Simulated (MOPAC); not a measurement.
**SiN2H5OF (SMILES N[Si](N)(O)F) at PM7-HH**

Aim: the adiabatic ionisation energy of SiN2H5OF at PM7-HH, from 2 runs. 

The calculation is run with MOPAC 23.2.5.

6 further runs of the same task are left out: 6 set aside as unsound or not needed.

### Step 1. The molecule

The species is SiN2H5OF (10 atoms), meant as a singlet with charge 0. SMILES: `N[Si](N)(O)F`. All atoms were displaced at random from a relaxed shape. The run starts from this shape.

Bond lengths: N1–Si2 1.676 Å, Si2–N3 1.682 Å, Si2–O4 1.642 Å, Si2–F5 1.623 Å, N1–H6 0.996 Å, N1–H7 1.013 Å, N3–H8 1.016 Å, N3–H9 1.010 Å, O4–H10 0.947 Å. Some angles: N1–Si2–N3 109.1°, N1–Si2–O4 104.5°, N1–Si2–F5 116.0°, N3–Si2–O4 120.5°, N3–Si2–F5 102.3°, O4–Si2–F5 105.0°, Si2–N1–H6 121.7°, Si2–N1–H7 121.1°, Si2–N3–H8 121.6°, Si2–N3–H9 121.1°.

### Step 2. A geometry optimisation at PM7-HH

Contents of calc.mop:

```
PM7-HH GNORM=0.02 GRADIENTS DISP CYCLES=300 MULLIK AUX(PRECISION=6) T=10M THREADS=1
FH5N2OSi optimise

N     -0.420979 +1     1.492826 +1    -0.018162 +1
Si     0.064282 +1    -0.089314 +1    -0.281445 +1
N     -0.505626 +1    -1.055029 +1     0.972536 +1
O      1.674444 +1     0.018645 +1    -0.584628 +1
F     -0.562096 +1    -0.816903 +1    -1.590062 +1
H     -1.331263 +1     1.711557 +1     0.322327 +1
H      0.059654 +1     2.267252 +1    -0.459445 +1
H     -0.760046 +1    -2.026892 +1     0.822933 +1
H     -0.244984 +1    -0.872339 +1     1.931468 +1
H      2.073273 +1    -0.664699 +1    -1.104811 +1
```

Started as:

```console
$ mopac calc.mop
```

calc.out:

```text
MOPAC v23.2.5
PM7-HH CALCULATION RESULTS

 *  PM7        - The PM7 Hamiltonian to be used
 *  THREADS=1  - MULTI-THREADING NOT USED
 *  CYCLES=    - DO A MAXIMUM OF 300 STEPS
 *  GNORM      - EXIT WHEN GRADIENT NORM DROPS BELOW 0.020
 *  AUX        - OUTPUT AUXILIARY INFORMATION
 *  GRADIENTS  - ALL GRADIENTS TO BE PRINTED
 *  DISP       - PRINT DISPERSION AND HYDROGEN BOND ENERGIES
 *  MULLIK     - THE MULLIKEN ANALYSIS TO BE PERFORMED
PM7-HH GNORM=0.02 GRADIENTS DISP CYCLES=300 MULLIK AUX(PRECISION=6) T=10M THREADS=1
 FH5N2OSi optimise

   ATOM   CHEMICAL          X               Y               Z
  NUMBER   SYMBOL      (ANGSTROMS)     (ANGSTROMS)     (ANGSTROMS)

     1       N         -0.42097900  *   1.49282600  *  -0.01816200  *
     2      Si          0.06428200  *  -0.08931400  *  -0.28144500  *
     3       N         -0.50562600  *  -1.05502900  *   0.97253600  *
     4       O          1.67444400  *   0.01864500  *  -0.58462800  *
     5       F         -0.56209600  *  -0.81690300  *  -1.59006200  *
     6       H         -1.33126300  *   1.71155700  *   0.32232700  *
     7       H          0.05965400  *   2.26725200  *  -0.45944500  *
     8       H         -0.76004600  *  -2.02689200  *   0.82293300  *
     9       H         -0.24498400  *  -0.87233900  *   1.93146800  *
    10       H          2.07327300  *  -0.66469900  *  -1.10481100  *

          CARTESIAN COORDINATES

    NO.       ATOM           X           Y           Z

     1         N         -0.4210      1.4928     -0.0182
     2        Si          0.0643     -0.0893     -0.2814
     3         N         -0.5056     -1.0550      0.9725
     4         O          1.6744      0.0186     -0.5846
     5         F         -0.5621     -0.8169     -1.5901
     6         H         -1.3313      1.7116      0.3223
     7         H          0.0597      2.2673     -0.4594
     8         H         -0.7600     -2.0269      0.8229
     9         H         -0.2450     -0.8723      1.9315
    10         H          2.0733     -0.6647     -1.1048

           Empirical Formula: H5 N2 O Si F  =    10 atoms

      MOLECULAR POINT GROUP   :   C1

      RHF CALCULATION, NO. OF DOUBLY OCCUPIED LEVELS = 16

          Geometry optimization using EF

          DIAGONAL MATRIX USED AS START HESSIAN

 CYCLE:     1 TIME:   0.000 TIME LEFT: 10.00M  GRAD.:   109.234 HEAT: -182.8157
 CYCLE:     2 TIME:   0.004 TIME LEFT: 10.00M  GRAD.:    68.218 HEAT: -185.7851
 CYCLE:     3 TIME:   0.004 TIME LEFT: 10.00M  GRAD.:    58.949 HEAT: -186.7672
 CYCLE:     4 TIME:   0.000 TIME LEFT: 10.00M  GRAD.:    48.670 HEAT: -187.6086
 CYCLE:     5 TIME:   0.000 TIME LEFT: 10.00M  GRAD.:    25.099 HEAT: -188.3382
 CYCLE:     6 TIME:   0.004 TIME LEFT: 10.00M  GRAD.:    16.124 HEAT: -188.5458
 CYCLE:     7 TIME:   0.000 TIME LEFT: 10.00M  GRAD.:    12.352 HEAT: -188.6973
 CYCLE:     8 TIME:   0.004 TIME LEFT: 10.00M  GRAD.:    12.424 HEAT: -188.7681
 CYCLE:     9 TIME:   0.000 TIME LEFT: 10.00M  GRAD.:     8.421 HEAT: -188.8211
 CYCLE:    10 TIME:   0.000 TIME LEFT: 10.00M  GRAD.:     5.840 HEAT: -188.8642
 CYCLE:    11 TIME:   0.004 TIME LEFT: 10.00M  GRAD.:     4.803 HEAT: -188.9007
 CYCLE:    12 TIME:   0.000 TIME LEFT: 10.00M  GRAD.:     5.569 HEAT: -188.9587
 CYCLE:    13 TIME:   0.000 TIME LEFT: 10.00M  GRAD.:     3.129 HEAT: -188.9761
 CYCLE:    14 TIME:   0.004 TIME LEFT: 10.00M  GRAD.:     2.361 HEAT: -188.9858
 CYCLE:    15 TIME:   0.000 TIME LEFT: 10.00M  GRAD.:     1.511 HEAT: -188.9949
 CYCLE:    16 TIME:   0.000 TIME LEFT: 10.00M  GRAD.:     1.247 HEAT: -188.9975
 CYCLE:    17 TIME:   0.004 TIME LEFT: 10.00M  GRAD.:     1.374 HEAT: -189.0009
 CYCLE:    18 TIME:   0.000 TIME LEFT: 10.00M  GRAD.:     1.991 HEAT: -189.0082
 CYCLE:    19 TIME:   0.000 TIME LEFT: 10.00M  GRAD.:     2.096 HEAT: -189.0149
 CYCLE:    20 TIME:   0.004 TIME LEFT: 10.00M  GRAD.:     1.473 HEAT: -189.0222
 CYCLE:    21 TIME:   0.000 TIME LEFT: 10.00M  GRAD.:     1.362 HEAT: -189.0264
 CYCLE:    22 TIME:   0.004 TIME LEFT: 10.00M  GRAD.:     2.311 HEAT: -189.0366
 CYCLE:    23 TIME:   0.000 TIME LEFT: 10.00M  GRAD.:     2.524 HEAT: -189.0460
 CYCLE:    24 TIME:   0.004 TIME LEFT: 10.00M  GRAD.:     2.159 HEAT: -189.0585
 CYCLE:    25 TIME:   0.004 TIME LEFT: 10.00M  GRAD.:     1.144 HEAT: -189.0632
 CYCLE:    26 TIME:   0.000 TIME LEFT: 10.00M  GRAD.:     0.959 HEAT: -189.0669
 CYCLE:    27 TIME:   0.000 TIME LEFT: 10.00M  GRAD.:     1.008 HEAT: -189.0691
 CYCLE:    28 TIME:   0.004 TIME LEFT: 10.00M  GRAD.:     0.936 HEAT: -189.0714
 CYCLE:    29 TIME:   0.000 TIME LEFT: 10.00M  GRAD.:     1.041 HEAT: -189.0742
 CYCLE:    30 TIME:   0.004 TIME LEFT: 10.00M  GRAD.:     1.395 HEAT: -189.0776
 CYCLE:    31 TIME:   0.000 TIME LEFT: 10.00M  GRAD.:     1.570 HEAT: -189.0818
 CYCLE:    32 TIME:   0.000 TIME LEFT: 10.00M  GRAD.:     1.340 HEAT: -189.0873
 CYCLE:    33 TIME:   0.004 TIME LEFT: 10.00M  GRAD.:     0.894 HEAT: -189.0890
 CYCLE:    34 TIME:   0.000 TIME LEFT: 10.00M  GRAD.:     1.466 HEAT: -189.0918
 CYCLE:    35 TIME:   0.000 TIME LEFT: 10.00M  GRAD.:     1.032 HEAT: -189.0932
 CYCLE:    36 TIME:   0.004 TIME LEFT: 10.00M  GRAD.:     1.602 HEAT: -189.0985
 CYCLE:    37 TIME:   0.000 TIME LEFT: 10.00M  GRAD.:     1.154 HEAT: -189.1005
 CYCLE:    38 TIME:   0.000 TIME LEFT: 10.00M  GRAD.:     2.155 HEAT: -189.1047
 CYCLE:    39 TIME:   0.004 TIME LEFT: 10.00M  GRAD.:     1.232 HEAT: -189.1072
 CYCLE:    40 TIME:   0.000 TIME LEFT: 10.00M  GRAD.:     0.932 HEAT: -189.1091
 CYCLE:    41 TIME:   0.000 TIME LEFT: 10.00M  GRAD.:     1.607 HEAT: -189.1114
 CYCLE:    42 TIME:   0.004 TIME LEFT: 10.00M  GRAD.:     1.348 HEAT: -189.1135
 CYCLE:    43 TIME:   0.000 TIME LEFT: 10.00M  GRAD.:     2.741 HEAT: -189.1226
 CYCLE:    44 TIME:   0.000 TIME LEFT: 10.00M  GRAD.:     3.443 HEAT: -189.1234
 CYCLE:    45 TIME:   0.004 TIME LEFT: 10.00M  GRAD.:     2.451 HEAT: -189.1344
 CYCLE:    46 TIME:   0.000 TIME LEFT: 10.00M  GRAD.:     2.270 HEAT: -189.1409
 CYCLE:    47 TIME:   0.000 TIME LEFT: 10.00M  GRAD.:     9.174 HEAT: -189.1464
 CYCLE:    48 TIME:   0.004 TIME LEFT: 10.00M  GRAD.:     2.672 HEAT: -189.1728
 CYCLE:    49 TIME:   0.000 TIME LEFT: 10.00M  GRAD.:     2.262 HEAT: -189.1975
 CYCLE:    50 TIME:   0.004 TIME LEFT: 10.00M  GRAD.:     6.009 HEAT: -189.2365
 CYCLE:    51 TIME:   0.000 TIME LEFT: 10.00M  GRAD.:     5.223 HEAT: -189.2615
 CYCLE:    52 TIME:   0.000 TIME LEFT: 10.00M  GRAD.:     5.012 HEAT: -189.2698
 CYCLE:    53 TIME:   0.004 TIME LEFT: 10.00M  GRAD.:     9.232 HEAT: -189.2772
 CYCLE:    54 TIME:   0.000 TIME LEFT: 10.00M  GRAD.:     3.153 HEAT: -189.3054
 CYCLE:    55 TIME:   0.000 TIME LEFT: 10.00M  GRAD.:     3.129 HEAT: -189.3189
 CYCLE:    56 TIME:   0.004 TIME LEFT: 10.00M  GRAD.:    15.428 HEAT: -189.3422
 CYCLE:    57 TIME:   0.000 TIME LEFT: 10.00M  GRAD.:     5.015 HEAT: -189.4023
 CYCLE:    58 TIME:   0.000 TIME LEFT: 10.00M  GRAD.:     2.582 HEAT: -189.4367
 CYCLE:    59 TIME:   0.004 TIME LEFT: 10.00M  GRAD.:     9.423 HEAT: -189.4390
 CYCLE:    60 TIME:   0.000 TIME LEFT: 10.00M  GRAD.:     2.039 HEAT: -189.4665
 CYCLE:    61 TIME:   0.000 TIME LEFT: 10.00M  GRAD.:     1.895 HEAT: -189.4731
 CYCLE:    62 TIME:   0.004 TIME LEFT: 10.00M  GRAD.:     2.214 HEAT: -189.4833
 CYCLE:    63 TIME:   0.000 TIME LEFT: 10.00M  GRAD.:     1.547 HEAT: -189.4867
 CYCLE:    64 TIME:   0.004 TIME LEFT: 10.00M  GRAD.:     1.310 HEAT: -189.4967
 CYCLE:    65 TIME:   0.000 TIME LEFT: 10.00M  GRAD.:     1.701 HEAT: -189.5069
 CYCLE:    66 TIME:   0.004 TIME LEFT: 10.00M  GRAD.:     1.827 HEAT: -189.5220
 CYCLE:    67 TIME:   0.000 TIME LEFT: 10.00M  GRAD.:     0.937 HEAT: -189.5268
 CYCLE:    68 TIME:   0.000 TIME LEFT: 10.00M  GRAD.:     1.482 HEAT: -189.5273
 CYCLE:    69 TIME:   0.004 TIME LEFT: 10.00M  GRAD.:     0.575 HEAT: -189.5285
 CYCLE:    70 TIME:   0.000 TIME LEFT: 10.00M  GRAD.:     0.316 HEAT: -189.5287
 CYCLE:    71 TIME:   0.000 TIME LEFT: 10.00M  GRAD.:     0.264 HEAT: -189.5288
 CYCLE:    72 TIME:   0.000 TIME LEFT: 10.00M  GRAD.:     0.498 HEAT: -189.5295
 CYCLE:    73 TIME:   0.004 TIME LEFT: 10.00M  GRAD.:     0.553 HEAT: -189.5301
 CYCLE:    74 TIME:   0.000 TIME LEFT: 10.00M  GRAD.:     0.716 HEAT: -189.5314
 CYCLE:    75 TIME:   0.000 TIME LEFT: 10.00M  GRAD.:     0.488 HEAT: -189.5319
 CYCLE:    76 TIME:   0.004 TIME LEFT: 10.00M  GRAD.:     0.600 HEAT: -189.5326
 CYCLE:    77 TIME:   0.000 TIME LEFT: 10.00M  GRAD.:     0.780 HEAT: -189.5335
 CYCLE:    78 TIME:   0.000 TIME LEFT: 10.00M  GRAD.:     0.762 HEAT: -189.5350
 CYCLE:    79 TIME:   0.004 TIME LEFT: 10.00M  GRAD.:     0.621 HEAT: -189.5355
 CYCLE:    80 TIME:   0.000 TIME LEFT: 10.00M  GRAD.:     0.388 HEAT: -189.5360
 CYCLE:    81 TIME:   0.000 TIME LEFT: 10.00M  GRAD.:     0.383 HEAT: -189.5361
 CYCLE:    82 TIME:   0.004 TIME LEFT: 10.00M  GRAD.:     0.183 HEAT: -189.5362
 CYCLE:    83 TIME:   0.000 TIME LEFT: 10.00M  GRAD.:     0.064 HEAT: -189.5363
 CYCLE:    84 TIME:   0.000 TIME LEFT: 10.00M  GRAD.:     0.036 HEAT: -189.5363
 CYCLE:    85 TIME:   0.004 TIME LEFT: 10.00M  GRAD.:     0.006 HEAT: -189.5363

     GRADIENT =  0.00621 IS LESS THAN CUTOFF =  0.02000

 -------------------------------------------------------------------------------
 PM7-HH GNORM=0.02 GRADIENTS DISP CYCLES=300 MULLIK AUX(PRECISION=6) T=10M THREADS=1
 FH5N2OSi optimise

     GEOMETRY OPTIMISED USING EIGENVECTOR FOLLOWING (EF).
     SCF FIELD WAS ACHIEVED

                              PM7-HH CALCULATION

          FINAL HEAT OF FORMATION =       -189.53629 KCAL/MOL =    -793.01983 KJ/MOL

          TOTAL ENERGY            =     -30138.74835 KCAL/MOL = ELECTRONIC ENERGY + CORE-CORE REPULSION
          ENERGY OF ATOMS         =      29944.70004 KCAL/MOL
                              SUM =       -194.04831 KCAL/MOL
          DISPERSION ENERGY       =         -0.49591 KCAL/MOL
          H - H CORRECTION ENERGY =          4.84234 KCAL/MOL
          MM CORR. FOR Si-O-H     =          0.16559 KCAL/MOL
                              SUM =       -189.53629 KCAL/MOL = FINAL HEAT OF FORMATION

          TOTAL ENERGY            =      -1306.93983 EV
          ELECTRONIC ENERGY       =      -3725.47778 EV
          CORE-CORE REPULSION     =       2418.53796 EV
          COSMO AREA              =        113.35 SQUARE ANGSTROMS
          COSMO VOLUME            =         99.94 CUBIC ANGSTROMS

          GRADIENT NORM           =          0.00621          =       0.00196 PER ATOM
          IONIZATION POTENTIAL    =          9.757409 EV
          HOMO LUMO ENERGIES (EV) =         -9.757  0.725
          NO. OF FILLED LEVELS    =         16
          MOLECULAR WEIGHT        =         96.1362         POINT GROUP:  C1

          MOLECULAR DIMENSIONS (Angstroms)

            Atom       Atom       Distance
            H     8    H     7     4.66777
            H    10    H     6     4.12406
            F     5    H     9     3.10941

          SCF CALCULATIONS        =         91

          WALL-CLOCK TIME         =      0.129 SECONDS
          COMPUTATION TIME        =      0.123 SECONDS

       FINAL  POINT  AND  DERIVATIVES

   PARAMETER     ATOM    TYPE            VALUE        GRADIENT
      1          1  N    CARTESIAN X    -0.382563      0.001379  KCAL/ANGSTROM
      2          1  N    CARTESIAN Y     1.557387     -0.000059  KCAL/ANGSTROM
      3          1  N    CARTESIAN Z    -0.025526     -0.000334  KCAL/ANGSTROM
      4          2 Si    CARTESIAN X     0.062310      0.000060  KCAL/ANGSTROM
      5          2 Si    CARTESIAN Y    -0.125313     -0.000553  KCAL/ANGSTROM
      6          2 Si    CARTESIAN Z    -0.316848     -0.000975  KCAL/ANGSTROM
      7          3  N    CARTESIAN X    -0.543269     -0.000954  KCAL/ANGSTROM
      8          3  N    CARTESIAN Y    -1.080220     -0.002569  KCAL/ANGSTROM
      9          3  N    CARTESIAN Z     1.035049     -0.001342  KCAL/ANGSTROM
     10          4  O    CARTESIAN X     1.623150      0.001832  KCAL/ANGSTROM
     11          4  O    CARTESIAN Y    -0.271261      0.001087  KCAL/ANGSTROM
     12          4  O    CARTESIAN Z    -0.506488      0.000902  KCAL/ANGSTROM
     13          5  F    CARTESIAN X    -0.568349      0.000730  KCAL/ANGSTROM
     14          5  F    CARTESIAN Y    -0.724628     -0.000102  KCAL/ANGSTROM
     15          5  F    CARTESIAN Z    -1.637987      0.000606  KCAL/ANGSTROM
     16          6  H    CARTESIAN X    -1.299332      0.000923  KCAL/ANGSTROM
     17          6  H    CARTESIAN Y     1.734740      0.000048  KCAL/ANGSTROM
     18          6  H    CARTESIAN Z     0.392505     -0.001678  KCAL/ANGSTROM
     19          7  H    CARTESIAN X    -0.115736     -0.002377  KCAL/ANGSTROM
     20          7  H    CARTESIAN Y     2.249630     -0.000714  KCAL/ANGSTROM
     21          7  H    CARTESIAN Z    -0.726878      0.001073  KCAL/ANGSTROM
     22          8  H    CARTESIAN X    -0.481504      0.000175  KCAL/ANGSTROM
     23          8  H    CARTESIAN Y    -2.098509      0.000950  KCAL/ANGSTROM
     24          8  H    CARTESIAN Z     0.930835      0.001610  KCAL/ANGSTROM
     25          9  H    CARTESIAN X    -0.277701     -0.000153  KCAL/ANGSTROM
     26          9  H    CARTESIAN Y    -0.753362      0.000924  KCAL/ANGSTROM
     27          9  H    CARTESIAN Z     1.969450     -0.000549  KCAL/ANGSTROM
     28         10  H    CARTESIAN X     2.209949     -0.001617  KCAL/ANGSTROM
     29         10  H    CARTESIAN Y     0.080076      0.000987  KCAL/ANGSTROM
     30         10  H    CARTESIAN Z    -1.175399      0.000686  KCAL/ANGSTROM

   ATOM   CHEMICAL          X               Y               Z
  NUMBER   SYMBOL      (ANGSTROMS)     (ANGSTROMS)     (ANGSTROMS)

     1       N         -0.38256324  *   1.55738670  *  -0.02552567  *
     2      Si          0.06231035  *  -0.12531310  *  -0.31684825  *
     3       N         -0.54326901  *  -1.08022028  *   1.03504867  *
     4       O          1.62314997  *  -0.27126143  *  -0.50648808  *
     5       F         -0.56834889  *  -0.72462766  *  -1.63798666  *
     6       H         -1.29933181  *   1.73473958  *   0.39250516  *
     7       H         -0.11573635  *   2.24962987  *  -0.72687776  *
     8       H         -0.48150433  *  -2.09850926  *   0.93083503  *
     9       H         -0.27770101  *  -0.75336237  *   1.96944985  *
    10       H          2.20994883  *   0.08007628  *  -1.17539918  *

                             CARTESIAN COORDINATES

   1    N       -0.382563236     1.557386698    -0.025525669
   2   Si        0.062310350    -0.125313099    -0.316848249
   3    N       -0.543269006    -1.080220276     1.035048670
   4    O        1.623149968    -0.271261427    -0.506488085
   5    F       -0.568348892    -0.724627655    -1.637986663
   6    H       -1.299331809     1.734739580     0.392505161
   7    H       -0.115736352     2.249629875    -0.726877756
   8    H       -0.481504334    -2.098509257     0.930835031
   9    H       -0.277701012    -0.753362369     1.969449850
  10    H        2.209948828     0.080076280    -1.175399176

           Empirical Formula: H5 N2 O Si F  =    10 atoms

      MOLECULAR POINT GROUP   :   C1

                  EIGENVALUES
 -39.90485 -35.75964 -34.72927 -29.93256 -18.33260 -17.29390 -16.89702 -15.94087
 -15.78830 -15.23018 -14.82818 -13.95458 -12.75567 -12.47138 -10.43808  -9.75741
   0.72545   0.90538   1.01680   3.42249   5.48659   5.57987   6.89588   6.97373
   7.59376  24.29554  24.57128  25.10622  25.28792  25.95781

              NET ATOMIC CHARGES AND DIPOLE CONTRIBUTIONS

  ATOM NO.   TYPE          CHARGE      No. of ELECS.   s-Pop       p-Pop       d-Pop
    1          N          -0.658430        5.6584     1.56025     4.09818
    2         Si           0.686510        3.3135     0.66721     2.23940     0.40687
    3          N          -0.622855        5.6229     1.56789     4.05496
    4          O          -0.613868        6.6139     1.67598     4.93789
    5          F          -0.310002        7.3100     1.92254     5.38746
    6          H           0.287657        0.7123     0.71234
    7          H           0.280978        0.7190     0.71902
    8          H           0.285770        0.7142     0.71423
    9          H           0.284876        0.7151     0.71512
   10          H           0.379364        0.6206     0.62064
 DIPOLE           X         Y         Z       TOTAL
 POINT-CHG.     0.136     1.439     1.264     1.920
 HYBRID         0.404    -0.175    -0.725     0.848
 SUM            0.539     1.264     0.539     1.477

          ATOMIC ORBITAL ELECTRON POPULATIONS

     Atom    s        px        py        pz      x^2-y^2     xz        z^2       yz        xy
    1  N   1.56025   1.39284   1.21840   1.48695
    2 Si   0.66721   0.68719   0.79551   0.75670   0.09433   0.08057   0.07744   0.07724   0.07729
    3  N   1.56789   1.66735   1.20016   1.18745
    4  O   1.67598   1.48686   1.79843   1.65259
    5  F   1.92254   1.87196   1.87852   1.63697
    6  H   0.71234
    7  H   0.71902
    8  H   0.71423
    9  H   0.71512
   10  H   0.62064

           MULLIKEN POPULATION ANALYSIS

        MULLIKEN POPULATIONS AND CHARGES

      NO.  ATOM   POPULATION      CHARGE
        1    N     6.004549     -1.004549
        2   Si     2.561818      1.438182
        3    N     5.964376     -0.964376
        4    O     6.762800     -0.762800
        5    F     7.389184     -0.389184
        6    H     0.672652      0.327348
        7    H     0.680465      0.319535
        8    H     0.676847      0.323153
        9    H     0.677413      0.322587
       10    H     0.609896      0.390104

 *                    *
 * JOB ENDED NORMALLY *
 *                    *

 TOTAL JOB TIME:             0.13 SECONDS

 == MOPAC DONE ==
```

Wall time 0.16 s (1 thread of Intel Xeon 6975P-C (Granite Rapids), shared host).

The path in brief:

| step | energy from the first frame kept (eV) | largest force (eV/Å) |
| --- | --- | --- |
| 0 | 0.0000 | 3.0586 |
| 4 | -0.2395 | 0.5288 |
| 8 | -0.2604 | 0.1962 |
| 12 | -0.2671 | 0.0702 |
| 16 | -0.2682 | 0.0372 |
| 20 | -0.2693 | 0.0249 |
| 24 | -0.2709 | 0.0294 |
| 28 | -0.2714 | 0.0203 |
| 32 | -0.2720 | 0.0204 |
| 36 | -0.2725 | 0.0245 |
| 40 | -0.2730 | 0.0475 |
| 44 | -0.2740 | 0.0771 |
| 48 | -0.2767 | 0.0664 |
| 52 | -0.2802 | 0.2350 |
| 56 | -0.2856 | 0.1222 |
| 60 | -0.2887 | 0.0499 |
| 64 | -0.2902 | 0.0325 |
| 68 | -0.2911 | 0.0141 |
| 72 | -0.2912 | 0.0122 |
| 76 | -0.2913 | 0.0185 |
| 80 | -0.2914 | 0.0090 |
| 84 | -0.2914 | 0.0001 |

After the run. Bond lengths: N1–Si2 1.765 Å, Si2–N3 1.762 Å, Si2–O4 1.579 Å, Si2–F5 1.582 Å, N1–H6 1.023 Å, N1–H7 1.021 Å, N3–H8 1.025 Å, N3–H9 1.025 Å, O4–H10 0.957 Å. Some angles: N1–Si2–N3 107.7°, N1–Si2–O4 110.9°, N1–Si2–F5 113.5°, N3–Si2–O4 112.4°, N3–Si2–F5 107.4°, O4–Si2–F5 105.0°, Si2–N1–H6 117.3°, Si2–N1–H7 117.9°, Si2–N3–H8 116.1°, Si2–N3–H9 115.9°.

(Continued in part 2 of 2.)
